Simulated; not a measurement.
# An O vacancy in alpha-quartz SiO2, 71 atoms, charge +2

Wanted: path and barrier of the jump (PBEsol and HSE06).

Method: density functional theory, PAW datasets, plane waves.

## (1) Starting point

71 atoms (24 Si, 47 O); a = 9.902 Å, b = 9.902 Å, c = 10.886 Å, α = 90.00°, β = 90.00°, γ = 120.00°. All atoms were shaken off their sites by about 0.02 Å along each axis. Defect site 1: (0.427, 0.294, 0.440).

Plan of the steps: (2) PBEsol relaxation at the single k point (¼, ¼, ¼), on 1 × NVIDIA GB200 with 8 threads of Arm Neoverse-V2; (3) HSE06 single point at the single k point (¼, ¼, ¼), on 1 × NVIDIA GB200 with 8 threads of Arm Neoverse-V2; (4) PBEsol band at the single k point (¼, ¼, ¼), on 1 × NVIDIA GB200 with 8 threads of Arm Neoverse-V2.

## (2) Relaxation of the positions (PBEsol)

Contents of in.yaml:

```yaml
crystal:
  lattice:
    - [9.901639, 0.000000, 0.000000]
    - [-4.950819, 8.575071, 0.000000]
    - [0.000000, 0.000000, 10.885880]
  atoms:
    - { symbol: Si, position: [0.240111, 0.001244, 0.166287] }
    - { symbol: Si, position: [0.235087, 0.997328, 0.669529] }
    - { symbol: Si, position: [0.237179, 0.502373, 0.167063] }
    - { symbol: Si, position: [0.235397, 0.500547, 0.664984] }
    - { symbol: Si, position: [0.735375, 0.000101, 0.166114] }
    - { symbol: Si, position: [0.737439, 0.003044, 0.667180] }
    - { symbol: Si, position: [0.737457, 0.501075, 0.166584] }
    - { symbol: Si, position: [0.733041, 0.499076, 0.662788] }
    - { symbol: Si, position: [0.000530, 0.239803, 0.333286] }
    - { symbol: Si, position: [0.001787, 0.235619, 0.833567] }
    - { symbol: Si, position: [0.998750, 0.732467, 0.334467] }
    - { symbol: Si, position: [0.997407, 0.732242, 0.833616] }
    - { symbol: Si, position: [0.503129, 0.240213, 0.333272] }
    - { symbol: Si, position: [0.500848, 0.233317, 0.830982] }
    - { symbol: Si, position: [0.498515, 0.735544, 0.330428] }
    - { symbol: Si, position: [0.500455, 0.735655, 0.832878] }
    - { symbol: Si, position: [0.262255, 0.262952, 0.000880] }
    - { symbol: Si, position: [0.266008, 0.264211, 0.503229] }
    - { symbol: Si, position: [0.263476, 0.766526, 0.999213] }
    - { symbol: Si, position: [0.271795, 0.765751, 0.498158] }
    - { symbol: Si, position: [0.760685, 0.261877, 0.997256] }
    - { symbol: Si, position: [0.762947, 0.267651, 0.498609] }
    - { symbol: Si, position: [0.763643, 0.767735, 0.998117] }
    - { symbol: Si, position: [0.762542, 0.764593, 0.500859] }
    - { symbol: O, position: [0.205572, 0.136637, 0.107575] }
    - { symbol: O, position: [0.205835, 0.135455, 0.605498] }
    - { symbol: O, position: [0.206784, 0.630479, 0.105334] }
    - { symbol: O, position: [0.205972, 0.631647, 0.604769] }
    - { symbol: O, position: [0.703155, 0.128676, 0.106530] }
    - { symbol: O, position: [0.708889, 0.132443, 0.605703] }
    - { symbol: O, position: [0.706664, 0.635017, 0.105872] }
    - { symbol: O, position: [0.706237, 0.632933, 0.607607] }
    - { symbol: O, position: [0.363664, 0.071313, 0.273089] }
    - { symbol: O, position: [0.372967, 0.077060, 0.776430] }
    - { symbol: O, position: [0.363615, 0.569103, 0.275303] }
    - { symbol: O, position: [0.371927, 0.574083, 0.776805] }
    - { symbol: O, position: [0.868905, 0.074891, 0.276114] }
    - { symbol: O, position: [0.869356, 0.072495, 0.771883] }
    - { symbol: O, position: [0.866321, 0.571619, 0.276751] }
    - { symbol: O, position: [0.863143, 0.572224, 0.772190] }
    - { symbol: O, position: [0.427346, 0.291818, 0.940065] }
    - { symbol: O, position: [0.428459, 0.797260, 0.443363] }
    - { symbol: O, position: [0.429175, 0.790634, 0.943374] }
    - { symbol: O, position: [0.925857, 0.292493, 0.440843] }
    - { symbol: O, position: [0.925439, 0.290917, 0.939005] }
    - { symbol: O, position: [0.924283, 0.791019, 0.442006] }
    - { symbol: O, position: [0.925803, 0.794224, 0.941208] }
    - { symbol: O, position: [0.131368, 0.204919, 0.392033] }
    - { symbol: O, position: [0.127430, 0.199884, 0.894720] }
    - { symbol: O, position: [0.132069, 0.704288, 0.393521] }
    - { symbol: O, position: [0.135422, 0.709438, 0.891485] }
    - { symbol: O, position: [0.631910, 0.203679, 0.393777] }
    - { symbol: O, position: [0.630594, 0.204164, 0.891896] }
    - { symbol: O, position: [0.632698, 0.706845, 0.391018] }
    - { symbol: O, position: [0.635001, 0.704868, 0.893711] }
    - { symbol: O, position: [0.071861, 0.366970, 0.227874] }
    - { symbol: O, position: [0.078461, 0.365560, 0.727318] }
    - { symbol: O, position: [0.072464, 0.862006, 0.224005] }
    - { symbol: O, position: [0.072289, 0.866880, 0.728808] }
    - { symbol: O, position: [0.575045, 0.368677, 0.224934] }
    - { symbol: O, position: [0.572911, 0.366680, 0.727689] }
    - { symbol: O, position: [0.571234, 0.862940, 0.223810] }
    - { symbol: O, position: [0.571745, 0.864449, 0.727014] }
    - { symbol: O, position: [0.292598, 0.425085, 0.064200] }
    - { symbol: O, position: [0.294645, 0.425837, 0.558296] }
    - { symbol: O, position: [0.291993, 0.925790, 0.059057] }
    - { symbol: O, position: [0.292386, 0.920574, 0.557282] }
    - { symbol: O, position: [0.791471, 0.424186, 0.056390] }
    - { symbol: O, position: [0.790699, 0.426426, 0.558879] }
    - { symbol: O, position: [0.796757, 0.927442, 0.058418] }
    - { symbol: O, position: [0.794674, 0.928362, 0.561838] }
  symmetry: { detect: false }
kpoints:
  mp_grid: { grid: [1, 1, 1], shift: [0.25, 0.25, 0.25] }
hamiltonian:
  xc: pbesol
total_charge: 2
scf:
  occupations: { method: fermi_dirac, width: 0.01 }
relax:
  f_tol: 0.03
  max_steps: 80
  escape_saddle: false
  adjacent_minimum: "off"
output:
  forces: true
  eigenvalues: true
  populations: true
  charged_corrections: { epsilon: 4.5 }
```

Launch:

```console
> dft run in.yaml --threads 8 --pin off --max-ram 118750MiB --runs-dir r --events-out ev --progress --plain --backend cuda --devices 0, --max-vram 170GiB
```

The log of this run was not kept. Its report gave:

```
                           item             value
                    plane waves             18049
                       k points                 1
                          bands               259
                      electrons               376
SCF iterations of the last step                 7
               free energy (eV)       -41363.6487
        E at zero smearing (eV)       -41363.6487
              Fermi energy (eV)             4.621
           largest force (eV/Å)  0.017 on atom 22
             monopole term (eV)             1.861
```

Wall time 6.9 s (1 × NVIDIA GB200 with 8 threads of Arm Neoverse-V2, shared host); peak host memory 1.7 GiB.

The walk:

```
accepted step  energy change (eV)  largest force component (eV/Å)  SCF cycles
            1               0.000                           3.647          22
            2              -1.124                           2.721          10
            3              -2.848                           2.911           7
            4              -3.799                           2.184           6
            5              -4.418                           0.672           6
            6              -4.629                           0.479           6
            7              -4.826                           0.402           7
            8              -5.067                           0.630           6
            9              -5.230                           0.579           6
           10              -5.355                           0.593           6
           11              -5.413                           0.042           5
           12              -5.413                           0.042           5
           13              -5.414                           0.015           7
```

Largest shifts, less the median shift:

```
atom  shift (Å)      dx      dy      dz
Si13      1.394   1.002  -0.378  -0.892
Si18      0.627  -0.563  -0.171   0.214
 O33      0.466   0.386  -0.020  -0.260
 O29      0.465  -0.273   0.213   0.311
 O52      0.385   0.341  -0.060  -0.168
 O45      0.368  -0.012  -0.272   0.247
 O60      0.359   0.331  -0.046  -0.132
 O58      0.321   0.072   0.265   0.166
```

The shell about the vacant site (Å):

```
atom  before (Å)  after (Å)  own shift (Å)
Si18       1.620      2.251          0.635
 O48       2.653      2.562          0.138
 O26       2.654      2.687          0.151
 O65       2.605      2.837          0.321
 O60       2.667      2.914          0.352
 O33       2.679      2.964          0.459
Si13       1.615      2.999          1.389
 O52       2.642      3.007          0.378
```

Spacing of the frontier levels at the single k point (¼, ¼, ¼): 4.72 eV (2.262 to 6.978 eV).

(Continued in part 2 of 2.)
